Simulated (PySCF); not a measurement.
# C3H6OSi: core binding energies at several levels of theory, part 2 of 3

PySCF 2.14.0. Atoms count from 0. Earlier steps stand in the parts before.

### Step 6. Core-electron binding energies: PBE, X2C

Job settings and geometry (Å):

```
{"job": {"kind": "xps", "xc": "PBE"}, "charge": 0, "multiplicity": 1}
Si     1.492265     0.174466    -0.702640
O      0.145121     0.357428     0.261025
C     -1.078830    -0.268666    -0.017628
C     -1.981239    -0.566244     1.108692
C     -1.388039    -1.594958     0.567483
H      1.203568     0.589888    -2.112197
H      2.551570     1.043654    -0.123893
H      1.956351    -1.249086    -0.724540
H     -1.472476     0.029622    -1.004337
H     -2.630453    -0.154783     1.878418
H     -1.186895    -2.664093     0.560961
```

Level: delta-SCF UKS PBE, pcX-2 on the ionised atom, pcseg-1 elsewhere, spin-free X2C.

The log of the run:

```text
ground state, core basis on atom 0 (Si), 146 functions
  cycle   1  E = -482.76522265  |g| = 7.09e-01
  cycle   2  E = -482.26467650  |g| = 1.70e+00
  cycle   3  E = -482.85873627  |g| = 1.90e-01
  cycle   4  E = -482.86581078  |g| = 8.65e-02
  cycle   5  E = -482.86751355  |g| = 3.19e-02
  cycle   6  E = -482.86770518  |g| = 1.71e-02
  cycle   7  E = -482.86778411  |g| = 2.70e-03
  cycle   8  E = -482.86778676  |g| = 7.69e-04
  cycle   9  E = -482.86778529  |g| = 1.83e-04
  E(ground) = -482.86798768 Eh
hole in Si 1s of atom 0
  cycle   1  E = -414.03154760  |g| = 4.41e+00
  cycle   2  E = -412.55518889  |g| = 2.70e+00
  cycle   3  E = -410.27503216  |g| = 2.36e+00
  cycle   4  E = -414.94204186  |g| = 5.64e-01
  cycle   5  E = -414.96237110  |g| = 5.89e-01
  cycle   6  E = -415.08542151  |g| = 2.25e-01
  cycle   7  E = -415.10895012  |g| = 2.52e-02
  cycle   8  E = -415.10894156  |g| = 2.49e-02
  cycle   9  E = -415.10924577  |g| = 6.44e-03
  cycle  10  E = -415.10926765  |g| = 2.10e-03
  cycle  11  E = -415.10926849  |g| = 4.06e-04
  E(ion) = -415.10940813 Eh   <S^2> = 0.7515   hole on atom = 1.000   binding energy = 1843.805 eV
hole in Si 2p of atom 0
  cycle   1  E = -478.61939452  |g| = 1.23e+00
  cycle   2  E = -477.26424926  |g| = 1.71e+00
  cycle   3  E = -478.70806178  |g| = 6.12e-01
  cycle   4  E = -478.93287342  |g| = 1.22e-01
  cycle   5  E = -478.93045124  |g| = 1.64e-01
  cycle   6  E = -478.94079915  |g| = 4.80e-02
  cycle   7  E = -478.94184810  |g| = 5.15e-03
  cycle   8  E = -478.94186372  |g| = 2.06e-03
  cycle   9  E = -478.94186563  |g| = 1.33e-03
  cycle  10  E = -478.94186586  |g| = 4.04e-04
  E(ion) = -478.94199198 Eh   <S^2> = 0.7518   hole on atom = 1.002   binding energy = 106.832 eV
  2p3/2 = 106.587 eV   2p1/2 = 107.211 eV
ground state, core basis on atom 1 (O), 135 functions
  cycle   1  E = -482.82672470  |g| = 1.15e-01
  cycle   2  E = -482.82603909  |g| = 6.96e-02
  cycle   3  E = -482.82549546  |g| = 9.04e-02
  cycle   4  E = -482.82699091  |g| = 7.68e-03
  cycle   5  E = -482.82700897  |g| = 1.73e-03
  cycle   6  E = -482.82700916  |g| = 6.12e-04
  cycle   7  E = -482.82700997  |g| = 2.34e-04
  E(ground) = -482.82710042 Eh
hole in O 1s of atom 1
  cycle   1  E = -462.26598017  |g| = 2.26e+00
  cycle   2  E = -460.99848658  |g| = 2.70e+00
  cycle   3  E = -462.90488809  |g| = 6.53e-01
  cycle   4  E = -462.98990902  |g| = 4.71e-01
  cycle   5  E = -463.09707866  |g| = 8.52e-02
  cycle   6  E = -463.09934601  |g| = 2.89e-02
  cycle   7  E = -463.09965463  |g| = 1.54e-02
  cycle   8  E = -463.09976913  |g| = 3.87e-03
  cycle   9  E = -463.09977733  |g| = 4.27e-04
  E(ion) = -463.09980523 Eh   <S^2> = 0.7569   hole on atom = 1.000   binding energy = 536.807 eV
ground state, core basis on atom 2 (C), 135 functions
  cycle   1  E = -482.79775629  |g| = 1.01e-01
  cycle   2  E = -482.79450984  |g| = 1.50e-01
  cycle   3  E = -482.79836059  |g| = 3.86e-02
  cycle   4  E = -482.79858297  |g| = 1.67e-02
  cycle   5  E = -482.79865101  |g| = 2.18e-03
  cycle   6  E = -482.79865064  |g| = 1.21e-03
  cycle   7  E = -482.79864971  |g| = 1.41e-04
  E(ground) = -482.79901895 Eh
hole in C 1s of atom 2
  cycle   1  E = -471.51899333  |g| = 1.53e+00
  cycle   2  E = -469.34051049  |g| = 2.65e+00
  cycle   3  E = -471.97245609  |g| = 4.76e-01
  cycle   4  E = -471.98932480  |g| = 4.71e-01
  cycle   5  E = -472.07048880  |g| = 1.20e-01
  cycle   6  E = -472.07620224  |g| = 2.30e-02
  cycle   7  E = -472.07629898  |g| = 1.92e-02
  cycle   8  E = -472.07648723  |g| = 3.03e-03
  cycle   9  E = -472.07649250  |g| = 7.74e-04
  cycle  10  E = -472.07649294  |g| = 2.59e-04
  E(ion) = -472.07693930 Eh   <S^2> = 0.7625   hole on atom = 1.000   binding energy = 291.763 eV
ground state, core basis on atom 3 (C), 135 functions
  cycle   1  E = -482.79740681  |g| = 7.53e-02
  cycle   2  E = -482.79691010  |g| = 4.95e-02
  cycle   3  E = -482.79635362  |g| = 6.74e-02
  cycle   4  E = -482.79749555  |g| = 1.05e-02
  cycle   5  E = -482.79752204  |g| = 8.95e-04
  cycle   6  E = -482.79752410  |g| = 4.40e-04
  E(ground) = -482.79792308 Eh
hole in C 1s of atom 3
  cycle   1  E = -471.56461738  |g| = 1.53e+00
  cycle   2  E = -468.83688970  |g| = 2.50e+00
  cycle   3  E = -471.84754654  |g| = 7.03e-01
  cycle   4  E = -471.96386817  |g| = 6.15e-01
  cycle   5  E = -472.11675423  |g| = 1.69e-01
  cycle   6  E = -472.12972574  |g| = 2.70e-02
  cycle   7  E = -472.13006658  |g| = 1.31e-02
  cycle   8  E = -472.13014334  |g| = 4.76e-03
  cycle   9  E = -472.13015696  |g| = 1.69e-03
  cycle  10  E = -472.13015845  |g| = 1.02e-03
  cycle  11  E = -472.13015826  |g| = 3.81e-04
  E(ion) = -472.13061177 Eh   <S^2> = 0.7748   hole on atom = 1.000   binding energy = 290.272 eV
```

Wall time 14 s (1 thread of Arm Neoverse V1, shared host); peak memory 0.52 GiB.

Binding energies by hole, beside the orbital energy of the ground state; the difference holds orbital relaxation and, for a density functional, its self-interaction error:

```csv
hole,stands for,environment,ΔSCF (eV; 2p as the shell's mean),−ε (eV),⟨S²⟩
Si1s on Si0,Si0,"silicon bonded to O, 3 H",1843.80,1783.8,0.751
Si2p on Si0,Si0,"silicon bonded to O, 3 H",106.79,94.3,0.752
O1s on O1,O1,"oxygen bonded to C, Si",536.81,510.5,0.757
C1s on C2,C2,three-membered-ring carbon,291.76,271.1,0.763
C1s on C3,"C3, C4",alkene CH,290.27,269.8,0.775
```

Each hole run stands for the others of its class of like atoms.

With the spin-orbit splitting: Si0 2p3/2 106.59, 2p1/2 107.21 eV. The table gives each 2p level as the mean over the whole 2p shell (two parts 2p3/2, one part 2p1/2), which differs a little from the single hole in the log.

### Step 7. X-ray photoelectron lines: HF, X2C

Settings changed since step 6:

```diff
@@ -1,2 +1,2 @@
-{"job": {"kind": "xps", "xc": "PBE"}, "charge": 0, "multiplicity": 1}
+{"job": {"kind": "xps", "xc": "HF"}, "charge": 0, "multiplicity": 1}
 Si     1.492265     0.174466    -0.702640
```

Method: delta-SCF UKS HF, pcX-2 on the ionised atom, pcseg-1 elsewhere, spin-free X2C.

The log of the run:

```text
ground state, core basis on atom 0 (Si), 146 functions
  cycle   1  E = -481.38474946  |g| = 5.78e-01
  cycle   2  E = -481.45662164  |g| = 3.33e-01
  cycle   3  E = -481.47813916  |g| = 7.25e-02
  cycle   4  E = -481.47977912  |g| = 1.34e-02
  cycle   5  E = -481.47983897  |g| = 3.82e-03
  cycle   6  E = -481.47984433  |g| = 9.36e-04
  cycle   7  E = -481.47984481  |g| = 3.02e-04
  E(ground) = -481.47984481 Eh
hole in Si 1s of atom 0
  cycle   1  E = -412.52168714  |g| = 4.31e+00
  cycle   2  E = -413.46610013  |g| = 9.95e-01
  cycle   3  E = -413.55642744  |g| = 9.93e-02
  cycle   4  E = -413.55876410  |g| = 4.40e-02
  cycle   5  E = -413.55952198  |g| = 7.90e-03
  cycle   6  E = -413.55957397  |g| = 3.36e-03
  cycle   7  E = -413.55959159  |g| = 1.75e-03
  cycle   8  E = -413.55959896  |g| = 7.98e-04
  cycle   9  E = -413.55960058  |g| = 3.55e-04
  E(ion) = -413.55960058 Eh   <S^2> = 0.7545   hole on atom = 1.000   binding energy = 1848.204 eV
hole in Si 2p of atom 0
  cycle   1  E = -477.23668752  |g| = 1.20e+00
  cycle   2  E = -477.52056506  |g| = 3.84e-01
  cycle   3  E = -477.54510416  |g| = 4.26e-02
  cycle   4  E = -477.54575210  |g| = 2.36e-02
  cycle   5  E = -477.54602529  |g| = 7.12e-03
  cycle   6  E = -477.54609271  |g| = 3.91e-03
  cycle   7  E = -477.54612345  |g| = 1.85e-03
  cycle   8  E = -477.54613155  |g| = 7.63e-04
  cycle   9  E = -477.54613276  |g| = 3.23e-04
  E(ion) = -477.54613276 Eh   <S^2> = 0.7584   hole on atom = 1.002   binding energy = 107.042 eV
  2p3/2 = 106.837 eV   2p1/2 = 107.432 eV
ground state, core basis on atom 1 (O), 135 functions
  cycle   1  E = -481.44192212  |g| = 3.82e-02
  cycle   2  E = -481.44207242  |g| = 9.32e-03
  cycle   3  E = -481.44208590  |g| = 5.27e-03
  cycle   4  E = -481.44209091  |g| = 5.67e-04
  cycle   5  E = -481.44209107  |g| = 2.25e-04
  E(ground) = -481.44209107 Eh
hole in O 1s of atom 1
  cycle   1  E = -460.88253196  |g| = 2.21e+00
  cycle   2  E = -461.38396896  |g| = 1.21e+00
  cycle   3  E = -461.70519027  |g| = 1.15e-01
  cycle   4  E = -461.70921646  |g| = 2.37e-02
  cycle   5  E = -461.70960244  |g| = 1.28e-02
  cycle   6  E = -461.70976826  |g| = 4.67e-03
  cycle   7  E = -461.70979414  |g| = 1.47e-03
  cycle   8  E = -461.70979638  |g| = 5.67e-04
  cycle   9  E = -461.70979677  |g| = 2.22e-04
  E(ion) = -461.70979677 Eh   <S^2> = 0.7693   hole on atom = 1.000   binding energy = 536.943 eV
ground state, core basis on atom 2 (C), 135 functions
  cycle   1  E = -481.41094122  |g| = 5.30e-02
  cycle   2  E = -481.41125063  |g| = 3.17e-02
  cycle   3  E = -481.41142677  |g| = 4.09e-03
  cycle   4  E = -481.41143125  |g| = 8.82e-04
  cycle   5  E = -481.41143155  |g| = 3.63e-04
  E(ground) = -481.41143155 Eh
hole in C 1s of atom 2
  cycle   1  E = -470.09858839  |g| = 1.50e+00
  cycle   2  E = -470.38983541  |g| = 8.91e-01
  cycle   3  E = -470.64700732  |g| = 1.39e-01
  cycle   4  E = -470.65537529  |g| = 3.18e-02
  cycle   5  E = -470.65624805  |g| = 1.93e-02
  cycle   6  E = -470.65679237  |g| = 1.23e-02
  cycle   7  E = -470.65717671  |g| = 5.96e-03
  cycle   8  E = -470.65727930  |g| = 2.10e-03
  cycle   9  E = -470.65728969  |g| = 6.29e-04
  cycle  10  E = -470.65729034  |g| = 3.19e-04
  E(ion) = -470.65729034 Eh   <S^2> = 0.8015   hole on atom = 1.000   binding energy = 292.635 eV
ground state, core basis on atom 3 (C), 135 functions
  cycle   1  E = -481.40949648  |g| = 2.92e-02
  cycle   2  E = -481.40960296  |g| = 6.80e-03
  cycle   3  E = -481.40961292  |g| = 3.49e-03
  cycle   4  E = -481.40961583  |g| = 5.08e-04
  cycle   5  E = -481.40961595  |g| = 2.17e-04
  E(ground) = -481.40961595 Eh
hole in C 1s of atom 3
  cycle   1  E = -470.15157010  |g| = 1.50e+00
  cycle   2  E = -470.43728635  |g| = 9.14e-01
  cycle   3  E = -470.71014318  |g| = 1.49e-01
  cycle   4  E = -470.72059595  |g| = 4.20e-02
  cycle   5  E = -470.72208111  |g| = 2.33e-02
  cycle   6  E = -470.72360287  |g| = 1.71e-02
  cycle   7  E = -470.72485905  |g| = 1.34e-02
  cycle   8  E = -470.72578066  |g| = 1.07e-02
  cycle   9  E = -470.72668675  |g| = 5.54e-03
  cycle  10  E = -470.72694724  |g| = 1.85e-03
  cycle  11  E = -470.72696005  |g| = 7.73e-04
  cycle  12  E = -470.72696176  |g| = 4.41e-04
  E(ion) = -470.72696176 Eh   <S^2> = 0.9749   hole on atom = 1.000   binding energy = 290.690 eV
```

Run time: 14 s. Hardware: 1 thread of Arm Neoverse V1, shared host; peak memory 0.52 GiB.

The holes in one table. −ε is the ground-state orbital energy:

```csv
hole,stands for,environment,ΔSCF (eV; 2p as the shell's mean),−ε (eV),⟨S²⟩
Si1s on Si0,Si0,"silicon bonded to O, 3 H",1848.20,1876.4,0.754
Si2p on Si0,Si0,"silicon bonded to O, 3 H",107.04,115.5,0.758
O1s on O1,O1,"oxygen bonded to C, Si",536.94,559.5,0.769
C1s on C2,C2,three-membered-ring carbon,292.64,307.8,0.802
C1s on C3,"C3, C4",alkene CH,290.69 (doubtful),306.3,0.975
```

Each hole run stands for the others of its class of like atoms.

Doubtful: the ion did not converge, its hole moved, or its ⟨S²⟩ is well above 0.75.

With the spin-orbit splitting: Si0 2p3/2 106.84, 2p1/2 107.43 eV. The table gives each 2p level as the mean over the whole 2p shell (two parts 2p3/2, one part 2p1/2), which differs a little from the single hole in the log.

### Step 8. X-ray photoelectron lines: SCAN, X2C

Settings changed since step 7:

```diff
@@ -1,2 +1,2 @@
-{"job": {"kind": "xps", "xc": "HF"}, "charge": 0, "multiplicity": 1}
+{"job": {"kind": "xps", "basis": "pcX-1"}, "charge": 0, "multiplicity": 1}
 Si     1.492265     0.174466    -0.702640
```

Level: delta-SCF UKS SCAN, pcX-1 on the ionised atom, pcseg-1 elsewhere, spin-free X2C.

The log of the run:

```text
ground state, core basis on atom 0 (Si), 126 functions
  cycle   1  E = -483.07112827  |g| = 6.60e-01
  cycle   2  E = -482.79484600  |g| = 1.34e+00
  cycle   3  E = -483.15495547  |g| = 1.48e-01
  cycle   4  E = -483.15948657  |g| = 5.55e-02
  cycle   5  E = -483.16022830  |g| = 2.05e-02
  cycle   6  E = -483.16031475  |g| = 9.83e-03
  cycle   7  E = -483.16034249  |g| = 1.34e-03
  cycle   8  E = -483.16034360  |g| = 5.84e-04
  cycle   9  E = -483.16034307  |g| = 1.38e-04
  E(ground) = -483.15956671 Eh
hole in Si 1s of atom 0
  cycle   1  E = -414.21884474  |g| = 4.35e+00
  cycle   2  E = -413.60022087  |g| = 2.32e+00
  cycle   3  E = -411.86043229  |g| = 1.84e+00
  cycle   4  E = -415.09835091  |g| = 5.33e-01
  cycle   5  E = -415.20896932  |g| = 3.53e-01
  cycle   6  E = -415.25035736  |g| = 1.88e-01
  cycle   7  E = -415.26494487  |g| = 3.08e-02
  cycle   8  E = -415.26528610  |g| = 1.68e-02
  cycle   9  E = -415.26541951  |g| = 5.13e-03
  cycle  10  E = -415.26543103  |g| = 2.32e-03
  cycle  11  E = -415.26543457  |g| = 3.69e-04
  E(ion) = -415.27281979 Eh   <S^2> = 0.7523   hole on atom = 1.000   binding energy = 1847.292 eV
hole in Si 2p of atom 0
  cycle   1  E = -478.87626867  |g| = 1.23e+00
  cycle   2  E = -478.34566195  |g| = 1.31e+00
  cycle   3  E = -479.07483509  |g| = 4.26e-01
  cycle   4  E = -479.18509152  |g| = 8.47e-02
  cycle   5  E = -479.18689118  |g| = 6.27e-02
  cycle   6  E = -479.18849344  |g| = 3.22e-02
  cycle   7  E = -479.18904113  |g| = 3.68e-03
  cycle   8  E = -479.18904747  |g| = 2.25e-03
  cycle   9  E = -479.18904946  |g| = 9.00e-04
  cycle  10  E = -479.18905042  |g| = 2.92e-04
  E(ion) = -479.19895919 Eh   <S^2> = 0.7516   hole on atom = 1.003   binding energy = 107.774 eV
  2p3/2 = 107.525 eV   2p1/2 = 108.147 eV
ground state, core basis on atom 1 (O), 114 functions
  cycle   1  E = -483.06378404  |g| = 3.51e-02
  cycle   2  E = -483.06386242  |g| = 2.43e-02
  cycle   3  E = -483.06402660  |g| = 1.21e-02
  cycle   4  E = -483.06404929  |g| = 4.74e-03
  cycle   5  E = -483.06405322  |g| = 6.15e-04
  cycle   6  E = -483.06405396  |g| = 1.84e-04
  E(ground) = -483.10257666 Eh
hole in O 1s of atom 1
  cycle   1  E = -462.47508149  |g| = 2.23e+00
  cycle   2  E = -461.68262882  |g| = 2.35e+00
  cycle   3  E = -463.15863887  |g| = 5.70e-01
  cycle   4  E = -463.24396535  |g| = 3.24e-01
  cycle   5  E = -463.29636644  |g| = 6.10e-02
  cycle   6  E = -463.29766986  |g| = 2.00e-02
  cycle   7  E = -463.29781856  |g| = 1.09e-02
  cycle   8  E = -463.29787229  |g| = 4.05e-03
  cycle   9  E = -463.29788152  |g| = 7.18e-04
  cycle  10  E = -463.29788087  |g| = 2.08e-04
  E(ion) = -463.33685309 Eh   <S^2> = 0.7623   hole on atom = 1.000   binding energy = 537.853 eV
ground state, core basis on atom 2 (C), 114 functions
  cycle   1  E = -483.06147159  |g| = 3.72e-02
  cycle   2  E = -483.06095807  |g| = 5.99e-02
  cycle   3  E = -483.06170257  |g| = 8.02e-03
  cycle   4  E = -483.06171182  |g| = 4.64e-03
  cycle   5  E = -483.06171511  |g| = 7.99e-04
  cycle   6  E = -483.06171501  |g| = 3.83e-04
  E(ground) = -483.10275338 Eh
hole in C 1s of atom 2
  cycle   1  E = -471.74564644  |g| = 1.51e+00
  cycle   2  E = -470.43605786  |g| = 2.21e+00
  cycle   3  E = -472.23469205  |g| = 4.05e-01
  cycle   4  E = -472.28683090  |g| = 2.12e-01
  cycle   5  E = -472.30154240  |g| = 1.13e-01
  cycle   6  E = -472.30648259  |g| = 1.79e-02
  cycle   7  E = -472.30662086  |g| = 9.46e-03
  cycle   8  E = -472.30666009  |g| = 5.65e-03
  cycle   9  E = -472.30668137  |g| = 1.79e-03
  cycle  10  E = -472.30668482  |g| = 6.64e-04
  cycle  11  E = -472.30668560  |g| = 1.73e-04
  E(ion) = -472.34621738 Eh   <S^2> = 0.7734   hole on atom = 1.000   binding energy = 292.700 eV
ground state, core basis on atom 3 (C), 114 functions
  cycle   1  E = -483.06190744  |g| = 4.53e-02
  cycle   2  E = -483.06071346  |g| = 8.14e-02
  cycle   3  E = -483.06232272  |g| = 1.31e-02
  cycle   4  E = -483.06236107  |g| = 5.64e-03
  cycle   5  E = -483.06236978  |g| = 1.24e-03
  cycle   6  E = -483.06236907  |g| = 5.55e-04
  cycle   7  E = -483.06236882  |g| = 1.10e-04
  E(ground) = -483.10422255 Eh
hole in C 1s of atom 3
  cycle   1  E = -471.79516727  |g| = 1.51e+00
  cycle   2  E = -469.52765362  |g| = 2.23e+00
  cycle   3  E = -472.09856186  |g| = 6.79e-01
  cycle   4  E = -472.26724839  |g| = 4.64e-01
  cycle   5  E = -472.35437309  |g| = 1.62e-01
  cycle   6  E = -472.36590793  |g| = 2.33e-02
  cycle   7  E = -472.36620464  |g| = 1.13e-02
  cycle   8  E = -472.36628504  |g| = 5.42e-03
  cycle   9  E = -472.36632334  |g| = 3.28e-03
  cycle  10  E = -472.36633975  |g| = 2.15e-03
  cycle  11  E = -472.36634887  |g| = 1.25e-03
  cycle  12  E = -472.36635162  |g| = 4.25e-04
  E(ion) = -472.40712279 Eh   <S^2> = 0.8009   hole on atom = 1.000   binding energy = 291.083 eV
```

It took 18 s on 1 thread of Arm Neoverse V1, shared host; peak memory 0.52 GiB.

Binding energies by hole, beside the orbital energy of the ground state; the difference holds orbital relaxation and, for a density functional, its self-interaction error:

```csv
hole,stands for,environment,ΔSCF (eV; 2p as the shell's mean),−ε (eV),⟨S²⟩
Si1s on Si0,Si0,"silicon bonded to O, 3 H",1847.29,1793.8,0.752
Si2p on Si0,Si0,"silicon bonded to O, 3 H",107.73,96.6,0.752
O1s on O1,O1,"oxygen bonded to C, Si",537.85,516.2,0.762
C1s on C2,C2,three-membered-ring carbon,292.70,275.6,0.773
C1s on C3,"C3, C4",alkene CH,291.08,274.2,0.801
```

Each hole run stands for the others of its class of like atoms.

With the spin-orbit splitting: Si0 2p3/2 107.53, 2p1/2 108.15 eV. The table gives each 2p level as the mean over the whole 2p shell (two parts 2p3/2, one part 2p1/2), which differs a little from the single hole in the log.

[end of part 2 of 3]
